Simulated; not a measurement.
# W2Br3: a trial structure relaxed, part 2 of 4

Where does this trial cell of W2Br3 go when cell and atoms are let free?

DFT PBE, scalar-relativistic, plane waves, PAW. The steps go on from the part before.

### Step 3. A loose first relaxation

Edit input.yaml of step 2 so:

```diff
@@ -24 +24,9 @@
   eigenvalues: true
+  populations: true
+magnetization:
+  spin_polarized: true
+relax:
+  adjacent_minimum: "off"
+  f_tol: 0.04
+  max_steps: 70
+  cell: { stress_tol: 0.4 }
```

On the command line:

```
> dft run input.yaml --threads 1 --pin off --max-ram 2560MiB --backend cpu --events-out ev --progress --plain --runs-dir out
```

Standard output:

```text
Warning: RAYON_NUM_THREADS=1 ignored (pool sized by the plan → 1); use --threads N
band count auto-derived: 34 (N_el = 49.0; filled up to band 25; 30 by the electrons, moments and atoms)
Engine: dft, x86_64-unknown-linux-gnu
Pseudopotentials: kind: paw
Pseudopotential: W, paw, valence charge 14, recommended cutoff 420 eV (normal), W.paw
Pseudopotential: Br, paw, valence charge 7, recommended cutoff 420 eV (normal), Br.paw
Functional definition: PBE
  parameter kappa = 0.804
  parameter beta = 0.06672455060314922
  exchange = pbe_x(kappa = kappa, mu = beta*pi^2/3)
  correlation = pbe_c(beta = beta)
Crystal: 5 atoms, lattice volume = 153.396 Å³
Basis set: ecut = 420 eV, 2969 PW (Γ), exchange–correlation on 72×72×72 points (8 copies of the dense FFT grid, shifted against one another)
Bands: 34, of which v1, the nominal top of the filled ones, is band 25 counted from 1 (24 counted from 0)
Symmetry: 48 space group operations
Space group: Pm-3m (ITA 221), of the structure as read, at distance tolerance 5.4e-5 Å
k-points: 10 of 64
Non-local potential: W, projectors of the file, l = 0: 3, l = 1: 2, l = 2: 2, l = 3: 1
Non-local potential: Br, projectors of the file, l = 0: 2, l = 1: 2, l = 2: 2
PAW form: soft (Blöchl's): semilocal exchange-correlation on the pseudo side does not see the compensation charge
PAW one-centre angular grid: W, 590 points (default); XC on 64 Gauss nodes
PAW one-centre angular grid: Br, 110 points (default); XC on 64 Gauss nodes
Initial density: superposition of atomic densities (chi_scale 0.1, normalization cell, long waves kept (reshape's long-wave potential 0.01 eV rms))
Initial wavefunctions: pseudopotential atomic-orbital guess
Functional: x = pbe(κ = 0.804, μ = 0.2195149727645171), c = pbe(β = 0.06672455060314922)
SCF iter   1: F=—  HF=-29108.824273 eV  |F-HF|=—  |Δ(HF+E_count)|=         —  Δρ=2.63e-2 (↑2.63e-2 ↓2.63e-2)  dr2=1.42e1  dr2_m=0.00e0  M=0.000 μB ∫|m|=0.000 μB  β_m=0.30  ethr=3.10e-3  ⟨swp⟩=6.2  Hψ=1528  notcnv=0
preconditioner: auto → Kerker (q_TF=auto, 2.256 Å⁻¹)  [metal: Δε(μ)=0.053 eV  Ē_g=6.825 eV  σ=0.100 eV  W_gap=0.28  n_scr=26 (ndim 8)  ℏωp=17.2 eV  f_vac=0.002  D(μ)=23.87/eV (n_scr^D=388)]
spin=Collinear: Kerker preconditioning applied to the charge; magnetization (m = ρ↑ − ρ↓) channel mixes plain (no charge-response kernel on spin).
SCF iter   2: F=—  HF=-29110.575824 eV  |F-HF|=—  |Δ(HF+E_count)|=    1.75e0  Δρ=5.83e-2 (↑5.83e-2 ↓5.83e-2)  dr2=7.94e1  dr2_m=0.00e0  M=0.000 μB ∫|m|=0.000 μB  β_m=0.13  ethr=3.10e-3  ⟨swp⟩=2.8  Hψ=507  notcnv=0  defer=15  recentre
SCF iter   3: F=—  HF=-29108.428252 eV  |F-HF|=—  |Δ(HF+E_count)|=    2.15e0  Δρ=1.42e-2 (↑1.42e-2 ↓1.42e-2)  dr2=3.02e0  dr2_m=0.00e0  M=0.000 μB ∫|m|=0.000 μB  β_m=0.11  ethr=3.10e-3  ⟨swp⟩=2.0  Hψ=489  notcnv=0  defer=5
SCF iter   4: F=—  HF=-29105.483850 eV  |F-HF|=—  |Δ(HF+E_count)|=    2.94e0  Δρ=7.85e-2 (↑7.85e-2 ↓6.00e-2)  dr2=2.30e0  dr2_m=6.63e0  M=9.342 μB ∫|m|=9.345 μB  ethr=3.10e-3  ⟨swp⟩=1.0  Hψ=359  notcnv=0  defer=1
Mixer restart at iter 4: flushing history
SCF iter   5: F=—  HF=-29111.720493 eV  |F-HF|=—  |Δ(HF+E_count)|=         —  Δρ=1.68e-2 (↑1.68e-2 ↓1.26e-2)  dr2=2.69e0  dr2_m=5.00e-2  M=8.988 μB ∫|m|=9.033 μB  β_m=0.27  ethr=3.10e-3  ⟨swp⟩=4.7  Hψ=1819  notcnv=0  defer=35
SCF iter   6: F=—  HF=-29111.385818 eV  |F-HF|=—  |Δ(HF+E_count)|=   3.35e-1  Δρ=1.07e-2 (↑1.07e-2 ↓1.04e-2)  dr2=1.26e0  dr2_m=3.22e-2  M=8.963 μB ∫|m|=9.016 μB  β_m=0.56  ethr=3.10e-3  ⟨swp⟩=1.7  Hψ=894  notcnv=0  defer=57
SCF iter   7: F=—  HF=-29111.225749 eV  |F-HF|=—  |Δ(HF+E_count)|=   1.60e-1  Δρ=1.20e-2 (↑1.20e-2 ↓4.37e-3)  dr2=4.85e-1  dr2_m=7.43e-2  M=8.622 μB ∫|m|=8.696 μB  β_m=0.78  ethr=2.56e-3  ⟨swp⟩=2.7  Hψ=981  notcnv=0  defer=61
SCF iter   8: F=—  HF=-29111.235894 eV  |F-HF|=—  |Δ(HF+E_count)|=   1.01e-2  Δρ=7.02e-3 (↑7.02e-3 ↓3.45e-3)  dr2=3.98e-1  dr2_m=1.69e-2  M=8.974 μB ∫|m|=9.045 μB  β_m=0.65  ethr=9.89e-4  ⟨swp⟩=2.5  Hψ=963  notcnv=0  defer=59
SCF iter   9: F=—  HF=-29111.220846 eV  |F-HF|=—  |Δ(HF+E_count)|=   1.50e-2  Δρ=5.39e-3 (↑5.39e-3 ↓2.53e-3)  dr2=1.94e-1  dr2_m=1.21e-2  M=8.965 μB ∫|m|=9.041 μB  β_m=0.65  ethr=8.12e-4  ⟨swp⟩=1.4  Hψ=672  notcnv=0  defer=59
SCF iter  10: F=—  HF=-29111.213239 eV  |F-HF|=—  |Δ(HF+E_count)|=   7.61e-3  Δρ=3.75e-3 (↑3.75e-3 ↓1.76e-3)  dr2=9.69e-2  dr2_m=5.81e-3  M=8.967 μB ∫|m|=9.048 μB  β_m=0.83  ethr=3.96e-4  ⟨swp⟩=1.1  Hψ=618  notcnv=0  defer=59
SCF iter  11: F=—  HF=-29111.205378 eV  |F-HF|=—  |Δ(HF+E_count)|=   7.86e-3  Δρ=2.62e-4 (↑2.62e-4 ↓1.20e-4)  dr2=1.97e-4  dr2_m=2.92e-5  M=8.918 μB ∫|m|=9.007 μB  β_m=0.84  ethr=1.98e-4  ⟨swp⟩=1.8  Hψ=673  notcnv=0  defer=59
SCF iter  12: F=—  HF=-29111.205411 eV  |F-HF|=—  |Δ(HF+E_count)|=   3.35e-5  Δρ=1.09e-4 (↑1.09e-4 ↓5.33e-5)  dr2=1.60e-4  dr2_m=3.26e-6  M=8.923 μB ∫|m|=9.011 μB  β_m=0.92  ethr=4.02e-7  ⟨swp⟩=2.7  Hψ=1126  notcnv=0  defer=59
SCF iter  13: F=—  HF=-29111.205407 eV  |F-HF|=—  |Δ(HF+E_count)|=   4.73e-6  Δρ=5.53e-5 (↑5.53e-5 ↓2.43e-5)  dr2=3.38e-5  dr2_m=9.32e-7  M=8.921 μB ∫|m|=9.009 μB  β_m=0.85  ethr=3.27e-7  ⟨swp⟩=1.0  Hψ=616  notcnv=0  defer=59
SCF iter  14: F=—  HF=-29111.205294 eV  |F-HF|=—  |Δ(HF+E_count)|=   1.12e-4  Δρ=1.59e-5 (↑1.59e-5 ↓7.83e-6)  dr2=1.26e-6  dr2_m=1.32e-7  M=8.919 μB ∫|m|=9.007 μB  β_m=0.93  ethr=6.91e-8  ⟨swp⟩=1.1  Hψ=676  notcnv=0  defer=63
iter 15 did not close the SCF: its close was put off until two iterations running show no level that it waits for move by more than its bar (scf_convergence_deferred on its scf_iter line)
SCF iter  15: F=-29111.205294 eV  HF=-29111.205294 eV  |F-HF|=7.00e-9  |Δ(HF+E_count)|=   2.10e-7  Δρ=2.99e-6 (↑2.99e-6 ↓1.72e-6)  dr2=2.53e-8  dr2_m=4.77e-9  M=8.918 μB ∫|m|=9.006 μB  β_m=0.94  ethr=2.04e-10  ⟨swp⟩=8.8  Hψ=3573  notcnv=0
iter 16 did not close the SCF: its close was put off until two iterations running show no level that it waits for move by more than its bar (scf_convergence_deferred on its scf_iter line)
SCF iter  16: F=-29111.205294 eV  HF=-29111.205294 eV  |F-HF|=7.24e-10  |Δ(HF+E_count)|=   8.85e-9  Δρ=7.00e-7 (↑7.00e-7 ↓4.65e-7)  dr2=9.11e-10  dr2_m=2.91e-10  M=8.918 μB ∫|m|=9.006 μB  β_m=0.97  ethr=5.17e-11  ⟨swp⟩=1.6  Hψ=1871  notcnv=0
SCF iter  17: F=-29111.205294 eV  HF=-29111.205294 eV  |F-HF|=2.91e-11  |Δ(HF+E_count)|=   1.07e-9  Δρ=1.65e-7 (↑1.28e-7 ↓1.65e-7)  dr2=9.69e-11  dr2_m=1.86e-11  M=8.918 μB ∫|m|=9.006 μB  ethr=1.86e-12  ⟨swp⟩=1.0  Hψ=1767  notcnv=0
SCF 1 converged in 17 iterations: F = -29111.205294 eV  dr2 = 9.69e-11
relax step   1: F+E_penalty+E_count = -29111.20529427 eV  Δ(F+E_penalty+E_count) = +0.000e0 eV  max|allowed force component| = 4.769e-28 eV/Å  Δτ_max = 0.0000 Å  P = -1.445 GPa  Ω = 153.396 Å³  (17 SCF iters, dr2 threshold 1.00e-7 eV, accepted)
Crystal: 5 atoms, lattice volume = 148.065 Å³
Basis set: ecut = 420 eV, 2945 PW (Γ), exchange–correlation on 72×72×72 points (8 copies of the dense FFT grid, shifted against one another)
Initial density: handed on by an earlier stage of this run
Initial wavefunctions: those handed on with the density
iter 1 solved again at ethr=1.32e-4 eV; its pass at ethr=3.10e-3 eV (dr2=6.48e-2 eV) is discarded
SCF iter   1: F=—  HF=-29111.245481 eV  |F-HF|=—  |Δ(HF+E_count)|=         —  Δρ=3.05e-3 (↑1.47e-3 ↓3.05e-3)  dr2=6.58e-2  dr2_m=3.38e-3  M=8.639 μB ∫|m|=8.717 μB  β_m=0.30  ethr=1.32e-4  ⟨swp⟩=1.1  Hψ=3251  notcnv=0
preconditioner: auto → Kerker (q_TF=auto, 2.269 Å⁻¹)  [metal: Δε(μ)=0.081 eV  Ē_g=8.211 eV  σ=0.100 eV  W_gap=0.41  n_scr=26 (ndim 8)  ℏωp=17.5 eV  f_vac=0.004  D(μ)=5.00/eV (n_scr^D=32)]
spin=Collinear: Kerker preconditioning applied to the charge; magnetization (m = ρ↑ − ρ↓) channel mixes plain (no charge-response kernel on spin).
SCF iter   2: F=—  HF=-29111.240737 eV  |F-HF|=—  |Δ(HF+E_count)|=   4.74e-3  Δρ=1.72e-3 (↑1.62e-3 ↓1.72e-3)  dr2=8.80e-3  dr2_m=3.03e-3  M=8.694 μB ∫|m|=8.769 μB  β_m=0.38  ethr=1.32e-4  ⟨swp⟩=1.0  Hψ=680  notcnv=0
SCF iter   3: F=—  HF=-29111.241705 eV  |F-HF|=—  |Δ(HF+E_count)|=   9.68e-4  Δρ=1.09e-3 (↑1.09e-3 ↓9.43e-4)  dr2=2.42e-3  dr2_m=1.17e-3  M=8.696 μB ∫|m|=8.770 μB  β_m=0.59  ethr=1.80e-5  ⟨swp⟩=1.6  Hψ=786  notcnv=0
SCF iter   4: F=—  HF=-29111.242456 eV  |F-HF|=—  |Δ(HF+E_count)|=   7.51e-4  Δρ=3.23e-4 (↑3.23e-4 ↓2.56e-4)  dr2=3.47e-4  dr2_m=7.91e-5  M=8.680 μB ∫|m|=8.752 μB  β_m=0.79  ethr=4.95e-6  ⟨swp⟩=2.0  Hψ=1030  notcnv=0
SCF iter   5: F=—  HF=-29111.242540 eV  |F-HF|=—  |Δ(HF+E_count)|=   8.40e-5  Δρ=7.46e-5 (↑7.46e-5 ↓6.80e-5)  dr2=1.99e-5  dr2_m=4.08e-6  M=8.675 μB ∫|m|=8.746 μB  β_m=0.90  ethr=7.08e-7  ⟨swp⟩=2.7  Hψ=1130  notcnv=0
SCF iter   6: F=—  HF=-29111.242564 eV  |F-HF|=—  |Δ(HF+E_count)|=   2.37e-5  Δρ=4.32e-5 (↑4.32e-5 ↓2.13e-5)  dr2=1.57e-5  dr2_m=6.00e-7  M=8.670 μB ∫|m|=8.741 μB  β_m=0.95  ethr=4.07e-8  ⟨swp⟩=2.0  Hψ=1111  notcnv=0
SCF iter   7: F=-29111.242566 eV  HF=-29111.242565 eV  |F-HF|=2.50e-7  |Δ(HF+E_count)|=   1.40e-6  Δρ=7.61e-6 (↑7.61e-6 ↓5.45e-6)  dr2=3.41e-7  dr2_m=1.22e-8  M=8.671 μB ∫|m|=8.741 μB  ethr=1.02e-9  ⟨swp⟩=4.8  Hψ=2951  notcnv=0
SCF 2 converged in 7 iterations: F = -29111.242566 eV  dr2 = 3.41e-7
relax step   2: F+E_penalty+E_count = -29111.24256552 eV  Δ(F+E_penalty+E_count) = -3.727e-2 eV  max|allowed force component| = 1.053e-29 eV/Å  Δτ_max = 0.0000 Å  P = -0.759 GPa  Ω = 148.065 Å³  energy of the carried Pulay correction = +6.095e-4 eV  (7 SCF iters, dr2 threshold 5.00e-7 eV, accepted)
Crystal: 5 atoms, lattice volume = 142.585 Å³
Basis set: ecut = 420 eV, 2801 PW (Γ), exchange–correlation on 72×72×72 points (8 copies of the dense FFT grid, shifted against one another)
iter 1 solved again at ethr=4.15e-5 eV; its pass at ethr=3.10e-3 eV (dr2=2.03e-2 eV) is discarded
SCF iter   1: F=—  HF=-29111.246334 eV  |F-HF|=—  |Δ(HF+E_count)|=         —  Δρ=2.09e-3 (↑2.09e-3 ↓1.78e-3)  dr2=2.09e-2  dr2_m=3.06e-3  M=8.596 μB ∫|m|=8.652 μB  β_m=0.30  ethr=4.15e-5  ⟨swp⟩=1.1  Hψ=3280  notcnv=0
preconditioner: auto → Kerker (q_TF=auto, 2.283 Å⁻¹)  [metal: Δε(μ)=0.083 eV  Ē_g=8.335 eV  σ=0.100 eV  W_gap=0.40  n_scr=26 (ndim 8)  ℏωp=17.9 eV  f_vac=0.001  D(μ)=4.03/eV (n_scr^D=26)]
spin=Collinear: Kerker preconditioning applied to the charge; magnetization (m = ρ↑ − ρ↓) channel mixes plain (no charge-response kernel on spin).
SCF iter   2: F=—  HF=-29111.246041 eV  |F-HF|=—  |Δ(HF+E_count)|=   2.93e-4  Δρ=1.57e-3 (↑1.57e-3 ↓1.19e-3)  dr2=8.38e-3  dr2_m=1.78e-3  M=8.596 μB ∫|m|=8.653 μB  β_m=0.57  ethr=4.15e-5  ⟨swp⟩=1.1  Hψ=682  notcnv=0
SCF iter   3: F=—  HF=-29111.246835 eV  |F-HF|=—  |Δ(HF+E_count)|=   7.95e-4  Δρ=4.95e-4 (↑4.95e-4 ↓2.38e-4)  dr2=5.29e-4  dr2_m=1.22e-4  M=8.599 μB ∫|m|=8.656 μB  β_m=0.60  ethr=1.71e-5  ⟨swp⟩=2.0  Hψ=1024  notcnv=0
SCF iter   4: F=—  HF=-29111.246877 eV  |F-HF|=—  |Δ(HF+E_count)|=   4.11e-5  Δρ=2.07e-4 (↑2.07e-4 ↓1.14e-4)  dr2=1.14e-4  dr2_m=1.47e-5  M=8.600 μB ∫|m|=8.657 μB  β_m=0.80  ethr=1.08e-6  ⟨swp⟩=2.6  Hψ=1079  notcnv=0
SCF iter   5: F=—  HF=-29111.246896 eV  |F-HF|=—  |Δ(HF+E_count)|=   1.89e-5  Δρ=3.96e-5 (↑3.96e-5 ↓3.88e-5)  dr2=8.95e-6  dr2_m=5.35e-7  M=8.600 μB ∫|m|=8.658 μB  β_m=0.90  ethr=2.32e-7  ⟨swp⟩=3.0  Hψ=1196  notcnv=0
SCF iter   6: F=-29111.246907 eV  HF=-29111.246906 eV  |F-HF|=7.44e-7  |Δ(HF+E_count)|=   1.07e-5  Δρ=1.02e-5 (↑1.02e-5 ↓7.35e-6)  dr2=4.82e-7  dr2_m=3.07e-8  M=8.600 μB ∫|m|=8.657 μB  ethr=1.02e-9  ⟨swp⟩=4.5  Hψ=3122  notcnv=0
SCF 3 converged in 6 iterations: F = -29111.246907 eV  dr2 = 4.82e-7
relax step   3: F+E_penalty+E_count = -29111.24690697 eV  Δ(F+E_penalty+E_count) = -4.341e-3 eV  max|allowed force component| = 8.313e-30 eV/Å  Δτ_max = 0.0000 Å  P = +0.688 GPa  Ω = 142.585 Å³  energy of the carried Pulay correction = +1.259e-3 eV  (6 SCF iters, dr2 threshold 5.00e-7 eV, accepted)
[... 11 lines left out ...]
relax step   4: F+E_penalty+E_count = -29111.25132469 eV  Δ(F+E_penalty+E_count) = -4.418e-3 eV  max|allowed force component| = 2.147e-29 eV/Å  Δτ_max = 0.0000 Å  P = +0.023 GPa  Ω = 144.735 Å³  energy of the carried Pulay correction = +1.001e-3 eV  (6 SCF iters, dr2 threshold 5.00e-7 eV, accepted)
Initial wavefunctions: pseudopotential atomic-orbital guess (no wavefunctions were taken with the density)
iter 1 solved again at ethr=7.67e-8 eV; its pass at ethr=3.10e-3 eV (dr2=3.76e-5 eV) is discarded
SCF iter   1: F=—  HF=-29111.250255 eV  |F-HF|=—  |Δ(HF+E_count)|=         —  Δρ=3.73e-5 (↑3.35e-5 ↓3.73e-5)  dr2=1.02e-6  dr2_m=9.18e-8  M=8.608 μB ∫|m|=8.670 μB  β_m=0.30  ethr=7.67e-8  ⟨swp⟩=4.1  Hψ=5327  notcnv=0
preconditioner: auto → Kerker (q_TF=auto, 2.278 Å⁻¹)  [metal: Δε(μ)=0.087 eV  Ē_g=8.340 eV  σ=0.100 eV  W_gap=0.44  n_scr=26 (ndim 8)  ℏωp=17.7 eV  f_vac=0.002  D(μ)=4.38/eV (n_scr^D=26)]
spin=Collinear: Kerker preconditioning applied to the charge; magnetization (m = ρ↑ − ρ↓) channel mixes plain (no charge-response kernel on spin).
SCF iter   2: F=—  HF=-29111.250256 eV  |F-HF|=—  |Δ(HF+E_count)|=   9.12e-7  Δρ=2.66e-5 (↑2.38e-5 ↓2.66e-5)  dr2=5.17e-7  dr2_m=4.50e-8  M=8.608 μB ∫|m|=8.670 μB  β_m=0.65  ethr=2.09e-9  ⟨swp⟩=2.0  Hψ=902  notcnv=0
SCF iter   3: F=—  HF=-29111.250257 eV  |F-HF|=—  |Δ(HF+E_count)|=   5.55e-7  Δρ=2.86e-6 (↑2.86e-6 ↓1.47e-6)  dr2=3.15e-8  dr2_m=2.52e-9  M=8.608 μB ∫|m|=8.670 μB  β_m=0.66  ethr=1.05e-9  ⟨swp⟩=2.0  Hψ=1156  notcnv=0
SCF iter   4: F=—  HF=-29111.250257 eV  |F-HF|=—  |Δ(HF+E_count)|=   5.86e-9  Δρ=9.33e-7 (↑9.33e-7 ↓7.45e-7)  dr2=5.36e-9  dr2_m=8.19e-11  M=8.608 μB ∫|m|=8.670 μB  β_m=0.83  ethr=6.43e-11  ⟨swp⟩=1.2  Hψ=689  notcnv=0
SCF iter   5: F=-29111.250257 eV  HF=-29111.250257 eV  |F-HF|=1.06e-9  |Δ(HF+E_count)|=   6.61e-9  Δρ=4.03e-7 (↑4.03e-7 ↓3.41e-7)  dr2=1.35e-9  dr2_m=1.44e-11  M=8.608 μB ∫|m|=8.670 μB  ethr=6.53e-12  ⟨swp⟩=6.0  Hψ=2496  notcnv=0
SCF 5 converged in 5 iterations: F = -29111.250257 eV  dr2 = 1.35e-9
relax step   5: F+E_penalty+E_count = -29111.25025682 eV  Δ(F+E_penalty+E_count) = +1.068e-3 eV  max|allowed force component| = 4.657e-29 eV/Å  Δτ_max = 0.0000 Å  P = +0.026 GPa  Ω = 144.735 Å³  stress off target by 2.58e-2 GPa  SCF on the basis re-selected at this cell (its energy is not comparable with the rows above)  (5 SCF iters)
basis re-selected at this cell: Δ(F+E_penalty+E_count) = +1.068e-3 eV, ΔP = +0.003 GPa vs the last step (what re-selecting the basis moved, of the pressure what is left beyond the Pulay correction that the steps carried, after the strain that the cell walked since its last selection, with what the two solves' SCF thresholds leave and, on support functions, any second-order correction that the steps lacked; it is no measure of the basis error at this ecutwfc). This SCF's stress stands 2.58e-2 GPa from its target on what of the cell is left free (relax.cell.stress_tol is 4.00e-1 GPa) and its largest allowed force component is 4.66e-29 eV/Å (relax.f_tol is 4.00e-2 eV/Å): within both
SCF converged after 5 iterations
Magnetization: 8.6078 μB (28.8039 up, 20.1961 down)
Absolute magnetization: 8.6636 μB (∫|ρ↑−ρ↓|, with the PAW one-centre terms)
Spin contamination: 0.0346 ħ² per cell (⟨S²⟩ above its minimum at these occupations)
Per-site moments (μB) at R_I (Å): [(4.498193582559998, 1.531440258473419), (2.1044160214082606, 1.0828917917486336), (0.07558133451596498, 1.0828917917486336), (0.07558133451596563, 1.0828917917486336), (0.07558133451596526, 1.0828917917486336)]
Free energy (F): -29111.250257 eV
Harris-Foulkes:  -29111.250257 eV  (|F-HF|=1.06e-9)
Internal energy: -29111.228373 eV  (E = F + TS)
E sigma→0 (E₀):  -29111.239315 eV
Entropy (-TS):   -0.021884 eV (-4.377 meV/atom)
Fermi energy:    7.589501 eV
--- Per-component energies (eV) ---
  E_band       = -567.069127
  E_kinetic    = 1297.404121
  E_local      = -3246.856737  (includes V_loc(G=0)·N_el)
  E_nonlocal   = 223.103483
  E_hartree    = 1113.952223
  E_xc         = -1319.518710
  E_vxc        = -778.504163  (∫ρ·V_xc dr)
  E_paw        = -23869.207586  (= ΣΔE_a)
  E_vpaw       = -290.121526  (= ΣTr[D̂ρ^β])
  E_aug_tail   = -0.000129  (compensation charges beyond the density's cutoff)
  E_ewald      = -3310.105037
  E_smearing   = -0.021884  (= −TS)
  E_closure    = -0.000000  (closes the sum)
  Σ components = -29111.250257   (vs F -29111.250257, Δ=0.00e0)
--- Forces (eV/Å), atoms counted from 1 ---
  atom   1  W      0.00000000     0.00000000    -0.00000000
  atom   2  W     -0.00000000    -0.00000000     0.00000000
  atom   3  Br     0.00000000    -0.00000000    -0.00000000
  atom   4  Br     0.00000000     0.00000000     0.00000000
  atom   5  Br     0.00000000    -0.00000000    -0.00000000
  max |Σ_I F_I| component: 6.17e-29 eV/Å
--- Stress (GPa, compression-positive) ---
        0.025756       0.000000       0.000000
        0.000000       0.025756      -0.000000
        0.000000      -0.000000       0.025756
  P = ⅓ Tr σ = 0.0258 GPa (0.258 kbar)
--- Band table (eV; the first three rows and the last of 20) ---
  k-point 0 ↑: bands = ["-67.4028", "-66.2899", "-31.8860", "-31.8860", "-31.8860", "-30.8550", "-30.8550", "-30.8550", "-9.2279", "-8.5069", "-8.5069", "1.8736", "1.8736", "1.8736", "4.0473", "4.0473", "4.0473", "4.2684", "4.2684", "4.2684", "5.3693", "5.4914", "5.4914", "5.4914", "6.6656", "6.6656", "6.9972", "6.9972", "7.1138", "7.1138", "7.1138", "7.7138", "13.2898", "13.2898"]
  k-point 1 ↑: bands = ["-67.4028", "-66.2899", "-31.8866", "-31.8860", "-31.8860", "-30.8551", "-30.8550", "-30.8550", "-9.1184", "-8.5161", "-8.5032", "1.2463", "1.9748", "1.9748", "3.1121", "3.4323", "3.4323", "3.8195", "4.1484", "4.1484", "5.5418", "6.2565", "6.3887", "6.3887", "6.8654", "6.8863", "7.0476", "7.1158", "7.2941", "7.3192", "7.3192", "9.7811", "11.2348", "12.5590"]
  k-point 2 ↑: bands = ["-67.4028", "-66.2899", "-31.8872", "-31.8860", "-31.8860", "-30.8553", "-30.8550", "-30.8550", "-8.9951", "-8.5348", "-8.4994", "0.6721", "2.1436", "2.1436", "2.5688", "2.9304", "2.9304", "3.6294", "4.0975", "4.0975", "5.5970", "6.9180", "6.9445", "6.9765", "7.1155", "7.1155", "7.3030", "7.3402", "7.4371", "7.5196", "7.5196", "9.7001", "11.9667", "11.9667"]
  k-point 9 ↓: bands = ["-66.2764", "-64.6322", "-30.3569", "-30.3569", "-30.3569", "-28.5892", "-28.5892", "-28.5892", "-8.4290", "-8.4290", "-8.4290", "-0.0225", "1.8732", "1.8732", "2.2019", "2.2019", "2.2019", "5.0179", "5.0179", "5.0179", "8.1136", "9.4611", "9.4611", "9.4611", "9.6678", "9.6678", "9.6678", "10.2714", "10.2714", "12.7426", "12.7426", "12.9609", "12.9609", "12.9609"]
--- Relaxed structure (4 steps of the walk, 4 accepted, 1 SCFs on fresh bases) ---
  F+E_penalty+E_count = -29111.25025682 eV   max|allowed force component| = 4.657e-29 eV/Å   (the final SCF, on the basis selected at the relaxed cell)
  cell:  # Å, volume = 144.7349 Å³
    - [5.250384444841861, 4.493836536903551e-34, 4.49383653690355e-34]
    - [1.9901276092001438e-33, 5.250384444841861, -2.5679065925163143e-34]
    - [4.49383653690355e-34, -2.5679065925163143e-34, 5.25038444484186]
  atoms:
    - { symbol: W, position: [0.49999999999999994, 0.49999999999999994, 0.5] }
    - { symbol: W, position: [-3.4778639034611857e-34, 2.890224830160016e-34, -8.874549271039137e-35] }
    - { symbol: Br, position: [0.49999999999999994, -2.3265710251067167e-34, 3.717716586460031e-35] }
    - { symbol: Br, position: [2.4584900007560116e-34, 0.49999999999999994, 3.717716586477483e-35] }
    - { symbol: Br, position: [2.4584900007533945e-34, 1.3191897564680858e-35, 0.5] }
--- Löwdin populations: 5 sites ---
  site symbol       q [e]    m [muB]
     0      W     13.6947     5.2887
     1      W     13.4920     2.9385
     2     Br      7.1874     0.0792
     3     Br      7.1874     0.0792
     4     Br      7.1874     0.0792
  spilling = 0.005124 (of n_electrons = 49.000000)
```

Run time: 16 s. Hardware: 1 thread of Intel Xeon 6975P-C (Granite Rapids), shared host; peak memory 0.47 GiB.

Step by step:

```csv
step,E - E(step 1) (eV/cell),largest force component (eV/Å),pressure (GPa),volume (Å³)
1,0.0000,0.0000,-1.44,153.40
2,-0.0373,0.0000,-0.76,148.06
3,-0.0416,0.0000,0.69,142.59
4,-0.0460,0.0000,0.02,144.73
5,-0.0450,0.0000,0.03,144.73
```

Step 1 is the start. Step 5 repeats the geometry before it on a plane-wave basis chosen anew for that cell, so its energy need not be comparable with the rows above.

|  | before | after | change |
| --- | --- | --- | --- |
| a (Å) | 5.353 | 5.250 | -1.9 % |
| b (Å) | 5.353 | 5.250 | -1.9 % |
| c (Å) | 5.353 | 5.250 | -1.9 % |
| volume (Å³/atom) | 30.68 | 28.95 | -5.6 % |
| shortest distance (Å) | 2.677 | 2.625 | -1.9 % |
| space group (0.01 Å) | Pm-3m | Pm-3m | same |

The run keeps the 48 symmetry operations of the start, so it could not have lowered the symmetry.

By site:

```tsv
atom	moment in the atom's sphere (μB)	Löwdin electrons
W1	4.50	13.69
W2	2.10	13.49
Br3	0.08	7.19
Br4	0.08	7.19
Br5	0.08	7.19
```

The Löwdin counts miss 0.25 of the 49 electrons, which the atomic orbitals do not span, so they are no charges.

[end of part 2 of 4]
